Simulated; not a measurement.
# Ba: candidate structures, part 2 of 3

2 trial structures of Ba are relaxed, then compared.

DFT r2SCAN, scalar-relativistic, plane waves, PAW.

### Step 4. Relaxing cell and atoms (candidate A)

Contents of input.yaml:

```yaml
crystal:
  lattice:
    - [0.0, 3.2156671636, 3.2156671636]
    - [3.2156671636, 0.0, 3.2156671636]
    - [3.2156671636, 3.2156671636, 0.0]
  atoms:
    - { symbol: Ba, position: [0.5, 0.5, 0.5] }
basis:
  ecutwfc: 500
kpoints:
  mp_grid: { grid: [16, 16, 16] }
hamiltonian:
  xc: r2scan
scf:
  occupations: { method: gaussian, width: 0.1 }
output:
  forces: true
  stress: true
  eigenvalues: true
relax:
  adjacent_minimum: "off"
  f_tol: 0.01
  max_steps: 80
  cell: { stress_tol: 0.05 }
```

The program printed:

```text
Warning: RAYON_NUM_THREADS=1 ignored (pool sized by the plan → 1); use --threads N
Engine: dft, x86_64-unknown-linux-gnu
Pseudopotentials: kind: paw
Pseudopotential: Ba, paw, valence charge 10, recommended cutoff 500 eV (meta_gga), Ba.paw
Functional definition: r2SCAN
  parameter k0 = 0.174
  parameter k1 = 0.065
  parameter a1 = 4.9479
  exchange = r2scan_x(k0 = k0, k1 = k1, a1 = a1)
  correlation = r2scan_c
Crystal: 1 atoms, lattice volume = 66.503 Å³
Basis set: ecut = 500 eV, 1687 PW (Γ), exchange–correlation on 144×144×144 points (64 copies of the dense FFT grid, shifted against one another)
Bands: 9, of which v1, the nominal top of the filled ones, is band 5 counted from 1 (4 counted from 0)
Symmetry: 48 space group operations
Space group: Fm-3m (ITA 225), of the structure as read, at distance tolerance 4.1e-5 Å
k-points: 145 of 4096
Non-local potential: Ba, projectors of the file, l = 0: 3, l = 1: 2, l = 2: 2, l = 3: 2
PAW form: soft (Blöchl's): semilocal exchange-correlation on the pseudo side does not see the compensation charge
PAW frozen core: Ba, regenerated for the run's functional (the file was generated under x = pbe(κ = 0.804, μ = 0.2195149727645171), c = pbe(β = 0.06672455060314922))
PAW one-centre angular grid: Ba, 302 points (default); XC on 160 Gauss nodes
Initial density: superposition of atomic densities (neutral atoms: chi_scale 0, normalization atom), corrected by the library's trained network
Initial wavefunctions: pseudopotential atomic-orbital guess
Functional: x = r2scan, c = r2scan; τ floored in thin density (d = 2e-4 eV/Å³)
SCF iter   1: F=—  HF=-5964.384854 eV  |F-HF|=—  |Δ(HF+E_count)|=         —  Δρ=3.15e-3  dr2=1.42e-2  dr2_τ=9.79e-4  ethr=1.77e-3  ⟨swp⟩=7.4  Hψ=12623  notcnv=0
preconditioner: auto → Kerker (q_TF=auto, 1.990 Å⁻¹)  [metal: Δε(μ)=0.033 eV  Ē_g=2.939 eV  σ=0.100 eV  W_gap=0.18  n_scr=14 (ndim 8)  ℏωp=6.4 eV  f_vac=0.000  D(μ)=1.46/eV (n_scr^D=14)]
SCF iter   2: F=—  HF=-5964.429243 eV  |F-HF|=—  |Δ(HF+E_count)|=   4.44e-2  Δρ=2.31e-3  dr2=8.54e-3  dr2_τ=1.47e-4  ethr=1.42e-4  ⟨swp⟩=2.0  Hψ=3531  notcnv=0
SCF iter   3: F=—  HF=-5964.428505 eV  |F-HF|=—  |Δ(HF+E_count)|=   7.38e-4  Δρ=5.91e-4  dr2=6.16e-4  dr2_τ=1.72e-5  ethr=8.54e-5  ⟨swp⟩=3.0  Hψ=2486  notcnv=0
SCF iter   4: F=—  HF=-5964.428673 eV  |F-HF|=—  |Δ(HF+E_count)|=   1.68e-4  Δρ=2.08e-4  dr2=7.38e-5  dr2_τ=4.64e-7  ethr=6.16e-6  ⟨swp⟩=2.8  Hψ=2025  notcnv=0
SCF iter   5: F=—  HF=-5964.428656 eV  |F-HF|=—  |Δ(HF+E_count)|=   1.73e-5  Δρ=2.62e-5  dr2=7.50e-7  dr2_τ=7.42e-8  ethr=7.38e-7  ⟨swp⟩=2.8  Hψ=1906  notcnv=0
SCF iter   6: F=—  HF=-5964.428657 eV  |F-HF|=—  |Δ(HF+E_count)|=   1.36e-6  Δρ=1.34e-5  dr2=3.03e-7  dr2_τ=1.03e-9  ethr=1.00e-9  ⟨swp⟩=7.4  Hψ=9243  notcnv=0
SCF iter   7: F=-5964.428657 eV  HF=-5964.428657 eV  |F-HF|=3.66e-9  |Δ(HF+E_count)|=   1.17e-8  Δρ=2.12e-6  dr2=6.09e-9  dr2_τ=8.99e-11  ethr=1.00e-9  ⟨swp⟩=3.0  Hψ=4670  notcnv=0
SCF 1 converged in 7 iterations: F = -5964.428657 eV  dr2 = 6.09e-9
relax step   1: F+E_penalty+E_count = -5964.42865689 eV  Δ(F+E_penalty+E_count) = +0.000e0 eV  max|allowed force component| = 0.000e0 eV/Å  Δτ_max = 0.0000 Å  P = +0.073 GPa  Ω = 66.503 Å³  (7 SCF iters, dr2 threshold 1.00e-7 eV, accepted)
Crystal: 1 atoms, lattice volume = 66.648 Å³
Initial density: handed on by an earlier stage of this run
Initial wavefunctions: those handed on with the density
iter 1 solved again at ethr=1.26e-8 eV; its pass at ethr=3.10e-3 eV (dr2=1.26e-6 eV) is discarded
SCF iter   1: F=—  HF=-5964.428656 eV  |F-HF|=—  |Δ(HF+E_count)|=         —  Δρ=4.51e-5  dr2=1.26e-6  dr2_τ=4.27e-6  ethr=1.26e-8  ⟨swp⟩=3.2  Hψ=14020  notcnv=0
preconditioner: auto → Kerker (q_TF=auto, 1.989 Å⁻¹)  [metal: Δε(μ)=0.037 eV  Ē_g=2.868 eV  σ=0.100 eV  W_gap=0.20  n_scr=14 (ndim 8)  ℏωp=6.4 eV  f_vac=0.000  D(μ)=1.44/eV (n_scr^D=14)]
SCF iter   2: F=—  HF=-5964.428714 eV  |F-HF|=—  |Δ(HF+E_count)|=   5.80e-5  Δρ=1.56e-5  dr2=1.94e-7  dr2_τ=1.52e-8  ethr=1.26e-8  ⟨swp⟩=2.0  Hψ=2077  notcnv=0
SCF iter   3: F=—  HF=-5964.428714 eV  |F-HF|=—  |Δ(HF+E_count)|=   1.04e-7  Δρ=9.61e-6  dr2=7.77e-8  dr2_τ=1.55e-9  ethr=1.94e-9  ⟨swp⟩=3.0  Hψ=1886  notcnv=0
SCF iter   4: F=—  HF=-5964.428714 eV  |F-HF|=—  |Δ(HF+E_count)|=   8.99e-8  Δρ=3.00e-6  dr2=1.42e-8  dr2_τ=5.06e-11  ethr=7.77e-10  ⟨swp⟩=2.0  Hψ=1891  notcnv=0
SCF iter   5: F=-5964.428714 eV  HF=-5964.428714 eV  |F-HF|=5.48e-10  |Δ(HF+E_count)|=   2.55e-9  Δρ=2.12e-6  dr2=6.22e-9  dr2_τ=4.26e-11  ethr=1.35e-10  ⟨swp⟩=4.2  Hψ=4113  notcnv=0
SCF 2 converged in 5 iterations: F = -5964.428714 eV  dr2 = 6.22e-9
relax step   2: F+E_penalty+E_count = -5964.42871400 eV  Δ(F+E_penalty+E_count) = -5.711e-5 eV  max|allowed force component| = 0.000e0 eV/Å  Δτ_max = 0.0000 Å  P = +0.057 GPa  Ω = 66.648 Å³  energy of the carried Pulay correction = -1.654e-6 eV  (5 SCF iters, dr2 threshold 1.35e-8 eV, accepted)
Crystal: 1 atoms, lattice volume = 67.148 Å³
iter 1 solved again at ethr=1.29e-7 eV; its pass at ethr=3.10e-3 eV (dr2=1.29e-5 eV) is discarded
SCF iter   1: F=—  HF=-5964.428105 eV  |F-HF|=—  |Δ(HF+E_count)|=         —  Δρ=1.53e-4  dr2=1.40e-5  dr2_τ=5.06e-5  ethr=1.29e-7  ⟨swp⟩=3.4  Hψ=14184  notcnv=0
preconditioner: auto → Kerker (q_TF=auto, 1.986 Å⁻¹)  [metal: Δε(μ)=0.042 eV  Ē_g=2.857 eV  σ=0.100 eV  W_gap=0.23  n_scr=14 (ndim 8)  ℏωp=6.4 eV  f_vac=0.000  D(μ)=1.41/eV (n_scr^D=14)]
SCF iter   2: F=—  HF=-5964.428795 eV  |F-HF|=—  |Δ(HF+E_count)|=   6.90e-4  Δρ=5.72e-5  dr2=2.98e-6  dr2_τ=1.81e-7  ethr=1.29e-7  ⟨swp⟩=2.2  Hψ=2096  notcnv=0
SCF iter   3: F=—  HF=-5964.428797 eV  |F-HF|=—  |Δ(HF+E_count)|=   1.66e-6  Δρ=3.65e-5  dr2=1.30e-6  dr2_τ=1.95e-8  ethr=2.98e-8  ⟨swp⟩=2.1  Hψ=1554  notcnv=0
SCF iter   4: F=—  HF=-5964.428798 eV  |F-HF|=—  |Δ(HF+E_count)|=   1.43e-6  Δρ=1.21e-5  dr2=2.36e-7  dr2_τ=6.15e-10  ethr=1.30e-8  ⟨swp⟩=2.0  Hψ=1909  notcnv=0
SCF iter   5: F=—  HF=-5964.428798 eV  |F-HF|=—  |Δ(HF+E_count)|=   2.08e-8  Δρ=8.34e-6  dr2=9.50e-8  dr2_τ=7.40e-10  ethr=2.36e-9  ⟨swp⟩=2.0  Hψ=1475  notcnv=0
SCF iter   6: F=—  HF=-5964.428798 eV  |F-HF|=—  |Δ(HF+E_count)|=   3.29e-9  Δρ=4.92e-6  dr2=3.48e-8  dr2_τ=2.77e-10  ethr=9.50e-10  ⟨swp⟩=1.0  Hψ=1305  notcnv=0
SCF iter   7: F=—  HF=-5964.428798 eV  |F-HF|=—  |Δ(HF+E_count)|=  3.90e-10  Δρ=3.00e-6  dr2=1.28e-8  dr2_τ=1.13e-10  ethr=3.48e-10  ⟨swp⟩=1.0  Hψ=1305  notcnv=0
SCF iter   8: F=-5964.428798 eV  HF=-5964.428798 eV  |F-HF|=3.46e-11  |Δ(HF+E_count)|=  9.09e-11  Δρ=5.09e-7  dr2=3.64e-10  dr2_τ=3.72e-12  ethr=8.07e-11  ⟨swp⟩=4.0  Hψ=3972  notcnv=0
SCF 3 converged in 8 iterations: F = -5964.428798 eV  dr2 = 3.64e-10
relax step   3: F+E_penalty+E_count = -5964.42879804 eV  Δ(F+E_penalty+E_count) = -8.404e-5 eV  max|allowed force component| = 0.000e0 eV/Å  Δτ_max = 0.0000 Å  P = +0.001 GPa  Ω = 67.148 Å³  energy of the carried Pulay correction = -7.342e-6 eV  (8 SCF iters, dr2 threshold 8.07e-9 eV, accepted)
Initial wavefunctions: pseudopotential atomic-orbital guess (no wavefunctions were taken with the density)
iter 1 solved again at ethr=4.95e-8 eV; its pass at ethr=3.10e-3 eV (dr2=4.95e-6 eV) is discarded
SCF iter   1: F=—  HF=-5964.428805 eV  |F-HF|=—  |Δ(HF+E_count)|=         —  Δρ=1.60e-6  dr2=5.03e-10  dr2_τ=3.32e-10  ethr=4.95e-8  ⟨swp⟩=3.4  Hψ=17214  notcnv=0
eigensolver tolerance schedule: the retry pair's looser diagonalisation over-reported the residual by 9825.80 of it (diagonalisation noise at 0.19 of the residual, at the tolerance the schedule requests for it); recorded, not acted on — ethr = c·dr2/N_el stays at c = 1.0e-1
preconditioner: auto → Kerker (q_TF=auto, 1.986 Å⁻¹)  [metal: Δε(μ)=0.038 eV  Ē_g=2.860 eV  σ=0.100 eV  W_gap=0.21  n_scr=14 (ndim 8)  ℏωp=6.4 eV  f_vac=0.000  D(μ)=1.43/eV (n_scr^D=14)]
SCF iter   2: F=—  HF=-5964.428805 eV  |F-HF|=—  |Δ(HF+E_count)|=   5.85e-8  Δρ=8.87e-7  dr2=1.92e-10  dr2_τ=1.28e-10  ethr=5.03e-12  ⟨swp⟩=3.4  Hψ=2594  notcnv=0
SCF iter   3: F=—  HF=-5964.428805 eV  |F-HF|=—  |Δ(HF+E_count)|=   1.39e-9  Δρ=1.67e-7  dr2=3.21e-11  dr2_τ=9.90e-12  ethr=1.92e-12  ⟨swp⟩=2.0  Hψ=2063  notcnv=0
SCF iter   4: F=—  HF=-5964.428805 eV  |F-HF|=—  |Δ(HF+E_count)|=  1.55e-11  Δρ=1.54e-7  dr2=1.41e-11  dr2_τ=4.67e-12  ethr=1.00e-12  ⟨swp⟩=6.7  Hψ=7497  notcnv=0
SCF iter   5: F=-5964.428805 eV  HF=-5964.428805 eV  |F-HF|=6.37e-12  |Δ(HF+E_count)|=  2.64e-11  Δρ=1.56e-8  dr2=6.33e-14  dr2_τ=5.39e-14  ethr=1.00e-12  ⟨swp⟩=5.8  Hψ=4991  notcnv=0
SCF 4 converged in 5 iterations: F = -5964.428805 eV  dr2 = 6.33e-14
relax step   4: F+E_penalty+E_count = -5964.42880535 eV  Δ(F+E_penalty+E_count) = -7.310e-6 eV  max|allowed force component| = 0.000e0 eV/Å  Δτ_max = 0.0000 Å  P = +0.001 GPa  Ω = 67.148 Å³  stress off target by 8.21e-4 GPa  SCF on the basis re-selected at this cell (its energy is not comparable with the rows above)  (5 SCF iters)
basis re-selected at this cell: Δ(F+E_penalty+E_count) = -7.310e-6 eV, ΔP = +0.000 GPa vs the last step (what re-selecting the basis moved, of the pressure what is left beyond the Pulay correction that the steps carried, after the strain that the cell walked since its last selection, with what the two solves' SCF thresholds leave and, on support functions, any second-order correction that the steps lacked; it is no measure of the basis error at this ecutwfc). This SCF's stress stands 8.21e-4 GPa from its target on what of the cell is left free (relax.cell.stress_tol is 5.00e-2 GPa) and its largest allowed force component is 0.00e0 eV/Å (relax.f_tol is 1.00e-2 eV/Å): within both
SCF converged after 5 iterations
Free energy (F): -5964.428805 eV
Harris-Foulkes:  -5964.428805 eV  (|F-HF|=6.37e-12)
Internal energy: -5964.421674 eV  (E = F + TS)
E sigma→0 (E₀):  -5964.425240 eV
Entropy (-TS):   -0.007131 eV (-7.131 meV/atom)
Fermi energy:    5.527276 eV
--- Per-component energies (eV) ---
  E_band       = -95.525733
  E_kinetic    = 165.913989
  E_local      = -391.687542  (includes V_loc(G=0)·N_el)
  E_nonlocal   = 55.777907
  E_hartree    = 123.502447
  E_xc         = -154.802573
  E_vxc        = -144.438086  (∫ρ·V_xc dr)
  E_paw        = -5251.572280  (= ΣΔE_a)
  E_vpaw       = -35.291476  (= ΣTr[D̂ρ^β])
  E_aug_tail   = -0.000001  (compensation charges beyond the density's cutoff)
  E_vtau       = 7.194582  (kinetic-family band-sum trace: ∫τ·v_τ [+ j·A + Jᵃ·Aᵃ] dr)
  E_ewald      = -511.624037
  E_core_change = 0.070416  (= ΣΔE_core)
  E_smearing   = -0.007131  (= −TS)
  E_closure    = 0.000000  (closes the sum)
  Σ components = -5964.428805   (vs F -5964.428805, Δ=0.00e0)
--- Forces (eV/Å), atoms counted from 1 ---
  atom   1  Ba     0.00000000     0.00000000    -0.00000000
  max |Σ_I F_I| component: 1.05e-29 eV/Å
--- Stress (GPa, compression-positive) ---
        0.000821      -0.000000       0.000000
        0.000000       0.000821      -0.000000
       -0.000000       0.000000       0.000821
  P = ⅓ Tr σ = 0.0008 GPa (0.008 kbar)
--- Band table (eV; the first three rows and the last of 145) ---
  k-point 0: bands = ["-24.5560", "-9.1392", "-9.1392", "-9.1392", "2.6049", "7.4527", "7.4527", "7.4527", "8.9603"]
  k-point 1: bands = ["-24.5548", "-9.1549", "-9.1411", "-9.1411", "2.6727", "7.3447", "7.4837", "7.4837", "8.9019"]
  k-point 2: bands = ["-24.5512", "-9.1992", "-9.1466", "-9.1466", "2.8698", "7.0875", "7.5593", "7.5593", "8.7796"]
  k-point 144: bands = ["-24.5118", "-9.3913", "-9.3913", "-9.2825", "5.3839", "6.1966", "6.1966", "7.7513", "10.4271"]
--- Relaxed structure (3 steps of the walk, 3 accepted, 1 SCFs on fresh bases) ---
  F+E_penalty+E_count = -5964.42880535 eV   max|allowed force component| = 0.000e0 eV/Å   (the final SCF, on the basis selected at the relaxed cell)
  cell:  # Å, volume = 67.1477 Å³
    - [-1.838712767183182e-33, 3.2260206533556706, 3.2260206533556706]
    - [3.2260206533556706, -9.29507320063375e-34, 3.2260206533556706]
    - [3.2260206533556706, 3.2260206533556706, -1.342312069915932e-33]
  atoms:
    - { symbol: Ba, position: [0.5, 0.5, 0.5] }
```

It took 31 s on 1 thread of an x86-64 CPU, shared host; peak memory 0.71 GiB.

Relaxation path:

```csv
step,E - E(step 1) (eV/cell),largest force component (eV/Å),pressure (GPa),volume (Å³)
1,0.0000,0.0000,0.07,66.50
2,-0.0001,0.0000,0.06,66.65
3,-0.0001,0.0000,0.00,67.15
4,-0.0001,0.0000,0.00,67.15
```

Step 1 is the start. Step 4 repeats the geometry before it on a plane-wave basis chosen anew for that cell, so its energy need not be comparable with the rows above.

Lengths and angles in the start's conventional setting:

|  | before | after | change |
| --- | --- | --- | --- |
| a (Å) | 6.431 | 6.452 | +0.3 % |
| b (Å) | 6.431 | 6.452 | +0.3 % |
| c (Å) | 6.431 | 6.452 | +0.3 % |
| volume (Å³/atom) | 66.50 | 67.15 | +1.0 % |
| shortest distance (Å) | 4.548 | 4.562 | +0.3 % |
| space group (0.01 Å) | Fm-3m | Fm-3m | same |

Forces and stress were held to the start's 48 operations: a distortion of lower symmetry was not tested.

### Step 5. Candidate B: hcp type (P6_3/mmc, No. 194)

The structure is hexagonal, space group P6_3/mmc (No. 194). The conventional cell has a = 4.655 Å, b = 4.655 Å, c = 7.556 Å, α = 90.00°, β = 90.00°, γ = 120.00°.

```xyz
2
Lattice="4.6554 0.0000 0.0000 -2.3277 4.0317 0.0000 0.0000 0.0000 7.5559" Properties=species:S:1:pos:R:3 pbc="T T T"
Ba    0.0000    2.6878    1.8890
Ba    2.3277    1.3439    5.6669
```

### Step 6. A first look at the start (candidate B)

Contents of input.yaml:

```yaml
crystal:
  lattice:
    - [4.6553555316, 0.0, 0.0]
    - [-2.3276777658, 4.0316561539, 0.0]
    - [0.0, 0.0, 7.5558885731]
  atoms:
    - { symbol: Ba, position: [0.3333333333, 0.6666666667, 0.25] }
    - { symbol: Ba, position: [0.6666666667, 0.3333333333, 0.75] }
basis:
  ecutwfc: 500
kpoints:
  mp_grid: { grid: [6, 6, 4] }
hamiltonian:
  xc: r2scan
scf:
  occupations: { method: gaussian, width: 0.1 }
  lower_state_search: "off"
output:
  forces: true
  stress: true
  eigenvalues: true
```

The program printed, cut to the lines that bear on the results:

```text
Warning: RAYON_NUM_THREADS=1 ignored (pool sized by the plan → 1); use --threads N
[...]
[... 3 set-up lines as earlier in the session ...]
[...]
Crystal: 2 atoms, lattice volume = 141.815 Å³
Basis set: ecut = 500 eV, 3633 PW (Γ), exchange–correlation on 144×144×240 points (64 copies of the dense FFT grid, shifted against one another)
[...]
  atom   1  Ba    -0.00000000    -0.00000000     0.00000000
  atom   2  Ba     0.00000000     0.00000000     0.00000000
[...]
--- Stress (GPa, compression-positive) ---
       -0.622618      -0.000000       0.000000
        0.000000      -0.622618       0.000000
        0.000000       0.000000      -0.275165
  P = ⅓ Tr σ = -0.5068 GPa (-5.068 kbar)
--- Band table (eV; the first three rows and the last of 21) ---
  k-point 0: bands = ["-25.0240", "-24.9972", "-9.9541", "-9.6739", "-9.6739", "-9.6300", "-9.6300", "-9.6242", "2.2475", "4.2211", "5.8021", "6.9499", "6.9499", "7.0164"]
[...]
```

Run time: 4.5 s. Hardware: 1 thread of an x86-64 CPU, shared host; peak memory 0.78 GiB.

Read-out: pressure -0.5 GPa, largest force 0.00 eV/Å, gap on this mesh none (metal). The gap decides the next run's mesh: 15×15×8 points.

(Continued in part 3 of 3.)
